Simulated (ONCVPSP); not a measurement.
**Zinc: generating and testing an ONCV potential**

Task: generate the file, and judge it by its errors in other configurations, its logarithmic derivatives, its ghosts and its cutoff.

Program: ONCVPSP 4.0.1.1 (patched build). Reference atom: PBE, scalar-relativistic, spherical and spin-unpolarised. All values are calculated.

### 1 The atom and the settings

The settings as typed:

- element: zinc (Zn, Z = 30)
- type: optimised norm-conserving Vanderbilt (ONCV)
- frozen core: [Ne]
- valence charge: 20
- reference configuration: 3s2 3p6 3d10 4s2
- partial waves: 3s+4s: rc 1.15 bohr, ncon 5, nbas 10, qcut 11.4 1/bohr, 2 projectors; 3p: rc 0.65 bohr, ncon 4, nbas 7, qcut 10.4 1/bohr, 3 projectors, debl 3.1 Ha; 3d: rc 1.00 bohr, ncon 5, nbas 10, qcut 17.5 1/bohr, 3 projectors, debl 2.9 Ha
- local potential: polynomial inside 0.60 bohr (lpopt 1, dvloc0 1 Ha)
- core correction: Teter function, fcfact 5.25, rcfact 1.2

An earlier all-electron run gives the scale for the radii.

All-electron outer shells of the reference configuration (PBE, scalar-relativistic, ld1.x):

```
shell  level (eV)  outermost node (bohr)  outermost maximum (bohr)
   2p    -1004.03                      –                      0.15
   3s     -129.23                   0.28                      0.59
   3p      -83.40                   0.25                      0.59
   3d      -10.14                      –                      0.57
   4s       -5.98                   0.85                      2.09
   4p       -1.12                   0.92                      3.08
```

### 2 Generating the potential

Contents of Zn.dat:

```
# ATOM AND REFERENCE CONFIGURATION
# atsym  z   nc   nv     iexc    psfile
  Zn 30.00    3    4        4      upf
#
#   n    l    f
    1    0    2.00
    2    0    2.00
    2    1    6.00
    3    0    2.00
    3    1    6.00
    3    2   10.00
    4    0    2.00
#
# PSEUDOPOTENTIAL AND OPTIMIZATION
# lmax
    2
#
#   l,   rc,      ep,       ncon, nbas, qcut
    0    1.15    0.00    5   10   11.40
    1    0.65    0.00    4    7   10.40
    2    1.00    0.00    5   10   17.50
#
# LOCAL POTENTIAL
# lloc, lpopt,  rc(5),   dvloc0
    4    1    0.60    1.00
#
# VANDERBILT-KLEINMAN-BYLANDER PROJECTORs
# l, nproj, debl
    0    2    0.50
    1    3    3.10
    2    3    2.90
#
# MODEL CORE CHARGE
# icmod, fcfact, rcfact
    3    5.25    1.20
#
# LOG DERIVATIVE ANALYSIS
# epsh1, epsh2, depsh
   -6.00    5.00    0.04
#
# OUTPUT GRID
# rlmax, drl
    6.00    0.01
#
# TEST CONFIGURATIONS
# ncnf
    4
# nvcnf
#   n    l    f
    4
    3    0    2.00
    3    1    6.00
    3    2   10.00
    4    0    1.00
#
    4
    3    0    2.00
    3    1    6.00
    3    2   10.00
    4    0    0.00
#
    4
    3    0    2.00
    3    1    6.00
    3    2    9.00
    4    0    0.00
#
    5
    3    0    2.00
    3    1    6.00
    3    2   10.00
    4    0    1.00
    4    1    1.00
#
```

The run is started by

```
$ oncvpsp.x < Zn.dat > Zn.out
```

The output, Zn.out (without the consistency checks and plot data):

```text
ONCVPSP  (Optimized Norm-Conservinng Vanderbilt PSeudopotential)
scalar-relativistic version 4.0.1.1, modified

#   n    l    f        energy (Ha)
    1    0    2.00    -3.5006446E+02
    2    0    2.00    -4.2567923E+01
    2    1    6.00    -3.6897366E+01
    3    0    2.00    -4.7492011E+00
    3    1    6.00    -3.0649849E+00
    3    2   10.00    -3.7265387E-01
    4    0    2.00    -2.1971926E-01

Reference configufation results
  iterations    29
  all-electron total energy (Ha)   -1.79601874D+03

Begin loop to  construct optimized pseudo wave functions
and semi-local pseudopoentials for all angular momenta

Calculating optimized projector #   1

 for l=   0

    Fraction of norm inside rc  0.949240
    Optimizing pswf for qcut=  11.41 a_B^-1,  ecut=  65.05 Ha
    Residual kinetic energy error=  7.68D-06 Ha

    Energy error per electron        Cutoff
         Ha          eV             Ha
         0.01000     0.27211       36.66
         0.00100     0.02721       47.82
         0.00010     0.00272       56.34
         0.00001     0.00027       64.54

Calculating optimized projector #   2

 for l=   0

    Fraction of norm inside rc  0.036656
    Optimizing pswf for qcut=  11.41 a_B^-1,  ecut=  65.05 Ha
    Residual kinetic energy error=  2.41D-06 Ha

    Energy error per electron        Cutoff
         Ha          eV             Ha
         0.01000     0.27211       12.63
         0.00100     0.02721       39.76
         0.00010     0.00272       51.39
         0.00001     0.00027       59.93

   Wellstate for l =  1  n =  4
     eigenvalue =   0.0350
     asymptotic potential =   0.5350
     half-point radius =  6.2447

   Wellstate for l =  1  n =  5
     eigenvalue =   3.1350
     asymptotic potential =   3.6350
     half-point radius =  2.2754

Calculating optimized projector #   1

 for l=   1

    Fraction of norm inside rc  0.464748
    Optimizing pswf for qcut=  10.39 a_B^-1,  ecut=  53.95 Ha
    Residual kinetic energy error=  6.33D-03 Ha

    Energy error per electron        Cutoff
         Ha          eV             Ha
         0.01000     0.27211       38.57
         0.00100     0.02721      251.39
         0.00010     0.00272      332.61
         0.00001     0.00027      385.55

Calculating optimized projector #   2

 for l=   1

    Fraction of norm inside rc  0.015517
    Optimizing pswf for qcut=  10.39 a_B^-1,  ecut=  53.95 Ha
    Residual kinetic energy error=  2.53D-04 Ha

    Energy error per electron        Cutoff
         Ha          eV             Ha
         0.01000     0.27211       24.29
         0.00100     0.02721       35.49
         0.00010     0.00272      127.84
         0.00001     0.00027      433.40

Calculating optimized projector #   3

 for l=   1

    Fraction of norm inside rc  0.032754
    Optimizing pswf for qcut=  10.39 a_B^-1,  ecut=  53.95 Ha
    Residual kinetic energy error=  6.67D-04 Ha

    Energy error per electron        Cutoff
         Ha          eV             Ha
         0.01000     0.27211       31.25
         0.00100     0.02721       43.51
         0.00010     0.00272      223.65
         0.00001     0.00027      605.42

   Wellstate for l =  2  n =  5
     eigenvalue =   2.5273
     asymptotic potential =   3.0273
     half-point radius =  3.0809

   Wellstate for l =  2  n =  6
     eigenvalue =   5.4273
     asymptotic potential =   5.9273
     half-point radius =  2.7878

Calculating optimized projector #   1

 for l=   2

    Fraction of norm inside rc  0.674502
    Optimizing pswf for qcut=  17.51 a_B^-1,  ecut= 153.24 Ha
    Residual kinetic energy error=  1.61D-06 Ha

    Energy error per electron        Cutoff
         Ha          eV             Ha
         0.01000     0.27211       96.14
         0.00100     0.02721      114.84
         0.00010     0.00272      129.73
         0.00001     0.00027      141.61

Calculating optimized projector #   2

 for l=   2

    Fraction of norm inside rc  0.053417
    Optimizing pswf for qcut=  17.51 a_B^-1,  ecut= 153.24 Ha
    Residual kinetic energy error=  7.76D-07 Ha

    Energy error per electron        Cutoff
         Ha          eV             Ha
         0.01000     0.27211       84.95
         0.00100     0.02721      107.92
         0.00010     0.00272      125.97
         0.00001     0.00027      139.80

Calculating optimized projector #   3

 for l=   2

    Fraction of norm inside rc  0.046402
    Optimizing pswf for qcut=  17.51 a_B^-1,  ecut= 153.24 Ha
    Residual kinetic energy error=  2.90D-06 Ha

    Energy error per electron        Cutoff
         Ha          eV             Ha
         0.01000     0.27211       91.24
         0.00100     0.02721      114.60
         0.00010     0.00272      132.58
         0.00001     0.00027      146.50

Construct Vanderbilt / Kleinmman-Bylander projectors

B matrix Hermiticity error, ll=   0
   1   2    5.5427E-04

  Orthonormal projector coefficients  2.3523E+01  3.8054E+00

B matrix Hermiticity error, ll=   1
   1   2    3.1197E-04
   1   3   -1.0096E-03
   2   3    1.0320E-04

  Orthonormal projector coefficients -4.2222E+02  1.7925E+01  6.4167E+00

B matrix Hermiticity error, ll=   2
   1   2   -3.5540E-04
   1   3    5.9248E-04
   2   3    1.3363E-04

  Orthonormal projector coefficients -2.2458E+01 -9.3456E+00 -1.9372E+00

Model core correction analysis
  based on d2Exc/dn_idn_j

d2excae - all-electron derivatives

   -4.422430D-02   -4.108143D-02   -3.009841D-02   -1.791750D-03
   -4.108160D-02   -3.956075D-02   -2.971718D-02   -2.123797D-03
   -3.009875D-02   -2.971738D-02   -2.747084D-02   -6.134413D-03
   -1.791628D-03   -2.123548D-03   -6.133193D-03   -3.284590D-02

d2excps - pseudofunction derivatives with no core correction

   -4.792274D-02   -4.163210D-02   -3.310153D-02   -2.119497D-03
   -4.163260D-02   -4.008497D-02   -3.280377D-02   -2.162187D-03
   -3.310223D-02   -3.280392D-02   -2.931144D-02   -6.252004D-03
   -2.119104D-03   -2.161935D-03   -6.250787D-03   -3.286967D-02

rms 2nd derivative error    1.858884E-03

rmatch, rhocmatch    0.3323   96.0171

Teter function model core charge with specified parameters

d2excps - pseudofunction derivatives with core correction

   -4.105013D-02   -3.961004D-02   -3.216483D-02   -1.698971D-03
   -3.961003D-02   -3.927359D-02   -3.233701D-02   -2.035377D-03
   -3.216499D-02   -3.233716D-02   -2.898985D-02   -6.193191D-03
   -1.698837D-03   -2.035124D-03   -6.191975D-03   -3.284414D-02

rms 2nd derivative error    1.563284E-03

Pseudoatom total energy -226.042688

Diagnostic tests using Vanderbilt-Kleinman-Bylander pseudopotentials
  1 or more projectors used as specified by nproj input data

   l    rcore       rmatch      e in        delta e   norm test  slope test

   0   1.1531527   1.1881649  -4.7492011   0.0000105   1.0002560   1.0002370
   0   1.1531527   1.1881649  -0.2197193   0.0000077   1.0000561   1.0000446

   1   0.6532489   0.6730829  -3.0649849  -0.0000908   1.0002457   1.0004230
   1   0.6532489   0.6730829   0.0350151   0.0001405   1.0006356   1.0006356
   1   0.6532489   0.6730829   3.1350151   0.0001642   1.0008000   1.0008000

   2   1.0049241   1.0354358  -0.3726539  -0.0000802   1.0001653   1.0000952
   2   1.0049241   1.0354358   2.5273461  -0.0000017   1.0004156   1.0004156
   2   1.0049241   1.0354358   5.4273461   0.0001256   1.0005202   1.0005202

 Testing for bound ghosts
   n   l    E NL Schr. Eq   E Basis Diag.   E Cutoff

   1   0       -4.749191       -4.749188    337.83
   2   0       -0.219712       -0.022260    337.83

       1                      -35.370620    706.41  WARNING - GHOST(-)
   2   1       -3.065076       -3.042053    706.41

   3   2       -0.372734       -0.359150    670.84

 Testing for highly-localized positive-energy ghosts
       l    <radius>/rc     E Basis Diag.   E Cutoff

Test configuration 0

   n   l     f        eae           eps        diff
   1   0  2.0000 -350.06445616
   2   0  2.0000  -42.56792348
   2   1  6.0000  -36.89736575
   3   0  2.0000   -4.74920109   -4.74919055    1.05D-05
   3   1  6.0000   -3.06498485   -3.06507566   -9.08D-05
   3   2 10.0000   -0.37265387   -0.37273410   -8.02D-05
   4   0  2.0000   -0.21971926   -0.21971157    7.68D-06

    Total energies and differences
      AE_ref= -1.79601874D+03  AE_tst= -1.79601874D+03  dif=  0.00D+00
      PS_ref= -2.26042688D+02  PS_tst= -2.26042688D+02  dif= -1.42D-13
      PSP excitation error=  1.42D-13

Test configuration 1

   n   l     f        eae           eps        diff
   1   0  2.0000 -350.42135238
   2   0  2.0000  -42.91734076
   2   1  6.0000  -37.24740084
   3   0  2.0000   -5.10449800   -5.10425704    2.41D-04
   3   1  6.0000   -3.42081080   -3.42070872    1.02D-04
   3   2 10.0000   -0.72618666   -0.72635108   -1.64D-04
   4   0  1.0000   -0.51441851   -0.51437231    4.62D-05

    Total energies and differences
      AE_ref= -1.79601874D+03  AE_tst= -1.79565534D+03  dif=  3.63D-01
      PS_ref= -2.26042688D+02  PS_tst= -2.25679272D+02  dif=  3.63D-01
      PSP excitation error= -1.41D-05

Test configuration 2

   n   l     f        eae           eps        diff
   1   0  2.0000 -350.83756540
   2   0  2.0000  -43.32207430
   2   1  6.0000  -37.65307431
   3   0  2.0000   -5.51656336   -5.51605968    5.04D-04
   3   1  6.0000   -3.83325218   -3.83288746    3.65D-04
   3   2 10.0000   -1.13393886   -1.13424008   -3.01D-04

    Total energies and differences
      AE_ref= -1.79601874D+03  AE_tst= -1.79497759D+03  dif=  1.04D+00
      PS_ref= -2.26042688D+02  PS_tst= -2.25001532D+02  dif=  1.04D+00
      PSP excitation error= -2.54D-06

Test configuration 3

   n   l     f        eae           eps        diff
   1   0  2.0000 -351.62881192
   2   0  2.0000  -44.13272502
   2   1  6.0000  -38.46184034
   3   0  2.0000   -6.28704514   -6.28838502   -1.34D-03
   3   1  6.0000   -4.59603184   -4.59659197   -5.60D-04
   3   2  9.0000   -1.86385530   -1.86398176   -1.26D-04

    Total energies and differences
      AE_ref= -1.79601874D+03  AE_tst= -1.79348800D+03  dif=  2.53D+00
      PS_ref= -2.26042688D+02  PS_tst= -2.23511540D+02  dif=  2.53D+00
      PSP excitation error= -4.07D-04

Test configuration 4

   n   l     f        eae           eps        diff
   1   0  2.0000 -350.14717402
   2   0  2.0000  -42.64629352
   2   1  6.0000  -36.97601048
   3   0  2.0000   -4.83172740   -4.83164717    8.02D-05
   3   1  6.0000   -3.14775197   -3.14775540   -3.43D-06
   3   2 10.0000   -0.45364362   -0.45378847   -1.45D-04
   4   0  1.0000   -0.27200652   -0.27198749    1.90D-05
   4   1  1.0000   -0.07720344   -0.07719729    6.16D-06

    Total energies and differences
      AE_ref= -1.79601874D+03  AE_tst= -1.79583182D+03  dif=  1.87D-01
      PS_ref= -2.26042688D+02  PS_tst= -2.25855747D+02  dif=  1.87D-01
      PSP excitation error= -1.18D-05
```

It took 10 s on 1 thread of Neoverse-N1, shared host.

All-electron and pseudo partial waves u(r) = r·R(r), from the program's wave files:

```tsv
r (bohr)	3d AE	3d PS	3p AE	3p PS
0.057	0.0335	0.0075	-0.4165	0.0303
0.115	0.1644	0.0566	-0.6727	0.1203
0.172	0.3494	0.1697	-0.5201	0.2601
0.230	0.5440	0.3481	-0.1439	0.4381
0.288	0.7139	0.5636	0.2806	0.6290
0.345	0.8448	0.7723	0.6489	0.8117
0.402	0.9385	0.9424	0.9312	0.9813
0.460	0.9988	1.0551	1.1249	1.1289
0.518	1.0290	1.1041	1.2338	1.2306
0.575	1.0358	1.1034	1.2748	1.2738
0.632	1.0256	1.0726	1.2671	1.2667
0.690	1.0027	1.0282	1.2241	1.2238
0.747	0.9718	0.9824	1.1594	1.1591
0.805	0.9350	0.9380	1.0801	1.0798
0.862	0.8957	0.8961	0.9956	0.9954
0.920	0.8541	0.8540	0.9078	0.9076
0.977	0.8128	0.8127	0.8230	0.8229
1.035	0.7712	0.7711	0.7404	0.7402
1.092	0.7313	0.7312	0.6641	0.6639
1.150	0.6920	0.6919	0.5920	0.5919
1.208	0.6542	0.6541	0.5260	0.5259
1.265	0.6188	0.6187	0.4670	0.4669
1.322	0.5850	0.5849	0.4137	0.4136
1.380	0.5524	0.5523	0.3649	0.3648
1.438	0.5215	0.5215	0.3213	0.3213
1.495	0.4929	0.4928	0.2832	0.2831
```

Densities times 4π (e/bohr³); a dash where the program caps the true core:

```tsv
r (bohr)	pseudo valence	true core	model core
0.057	16.77	–	472.3
0.172	38.78	–	276.8
0.288	82.32	210.3	87.98
0.402	105	27.01	13.16
0.518	90.85	3.038	0.447
0.632	60.97	0.3436	0.00699
0.747	36.59	0.03791	0.001756
0.862	21.4	0.004206	0.0004643
0.977	12.5	0.0004707	1.599e-05
1.092	7.426	5.363e-05	4.722e-05
1.208	4.533	6.01e-06	0
1.322	2.907	7.16e-07	0
1.438	1.933	1e-07	0
```

### 3 The configuration tests of the same run

The tests as a table, with energies relative to 3s2 3p6 3d10 4s2.

```tsv
valence configuration	charge	ΔE all-electron (eV)	error AE − PS (meV)
3s2 3p6 3d10 4s1	+1	9.889	-0.4
3s2 3p6 3d10 4s0	+2	28.331	-0.1
3s2 3p6 3d9 4s0	+3	68.865	-11
3s2 3p6 3d10 4s1 4p1	0	5.087	-0.3
```

### 4 Does it scatter like the atom?

Taken from the files of the generation run. The phase is arctan(r·R′/R) of the radial function R, unwrapped, with energies in Ha. A pole is an energy at which the radial function vanishes at the test radius. The pseudo phase is shifted by a multiple of π to meet the all-electron one at the reference energy. Levels narrower than the energy grid can be missing from the poles. The last column is the largest difference on the grid between −0.5 and +0.5 Ha.

```tsv
channel	radius (bohr)	reference (Ha)	poles AE	poles PS	window around the reference with phases within 0.05 rad (Ha)	largest difference near zero (rad)
s	1.17	-0.22	-4.00	-4.00	the whole range	0.000
p	0.66	-3.06	none	none	the whole range	0.000
d	1.02	-0.37	1.51	1.51	the whole range	0.000
```

Phases (rad) along the scan:

```tsv
E (Ha)	s AE	s PS	d AE	d PS
-5.96	0.412	0.413	1.152	1.152
-5.40	-0.621	-0.621	1.116	1.116
-4.84	-1.267	-1.267	1.070	1.070
-4.28	-1.504	-1.504	1.010	1.010
-3.72	-1.624	-1.624	0.925	0.925
-3.16	-1.702	-1.702	0.800	0.800
-2.60	-1.764	-1.764	0.601	0.601
-2.04	-1.819	-1.819	0.266	0.266
-1.48	-1.876	-1.876	-0.240	-0.240
-0.92	-1.939	-1.939	-0.753	-0.753
-0.36	-2.014	-2.014	-1.098	-1.098
0.20	-2.111	-2.111	-1.308	-1.308
0.76	-2.244	-2.244	-1.444	-1.444
1.32	-2.436	-2.436	-1.542	-1.542
1.88	-2.720	-2.720	-1.621	-1.621
2.44	-3.104	-3.105	-1.689	-1.689
3.00	-3.514	-3.515	-1.754	-1.754
3.56	-3.841	-3.843	-1.821	-1.821
4.12	-4.065	-4.067	-1.896	-1.896
4.68	-4.216	-4.218	-1.986	-1.986
```

### 5 Convergence and ghost test

Read off the output, the cutoffs (Ha) at which the residual kinetic energy of the hardest occupied pseudo-wave falls to 1 and 0.1 mHa per electron: 251 Ha and 333 Ha.

The program's own ghost test: GHOST(-) flagged for p at -962.5 eV; no localised positive-energy state flagged.

Cutoff (Ha) at which the first wave of each channel reaches a given error (Ha per electron):

```tsv
error	s	p	d
1.0e-02	36.7	38.6	96.1
3.2e-03	42.8	90.2	106.1
1.0e-03	47.8	251.4	114.8
3.2e-04	52.4	302.7	122.7
1.0e-04	56.3	332.6	129.7
3.2e-05	59.8	357.5	136.1
1.0e-05	64.5	385.5	141.6
```

### 6 Summary of results

| quantity | value |
| --- | --- |
| cutoffs for 1 and 0.1 mHa per electron, occupied waves | 251 Ha and 333 Ha |
| bound ghosts | p at -962.48 eV |
| GHOST(+) flags | none at low energy |
| largest test error (AE − PS) | -11 meV, for 3s2 3p6 3d9 4s0 |
| largest phase difference near zero energy, channels read | 0.000 rad |
| rms error of d²Exc/dn², without and with the model core | 1.86 and 1.56 mHa |

What this shows: A bound ghost (p) makes it unfit for use: electrons can fall into a state that the atom doesn't have. Close by lies the frozen 2p level (-1004.0 eV). The worst unpolarised test, 3s2 3p6 3d9 4s0, is off by 11 meV on 68.9 eV; by total energies transferability rates as good. Atomic tests can pass in spite of a ghost, since they solve only for the levels asked. By its cutoff, 251 Ha for the looser tolerance, it is very hard. At the looser tolerance the 3p wave is the slowest; 3d needs 115 Ha. Near zero energy the phases of the channels with partial waves agree within 0.001 rad. These are tests on the free atom; a crystal test is still owed.
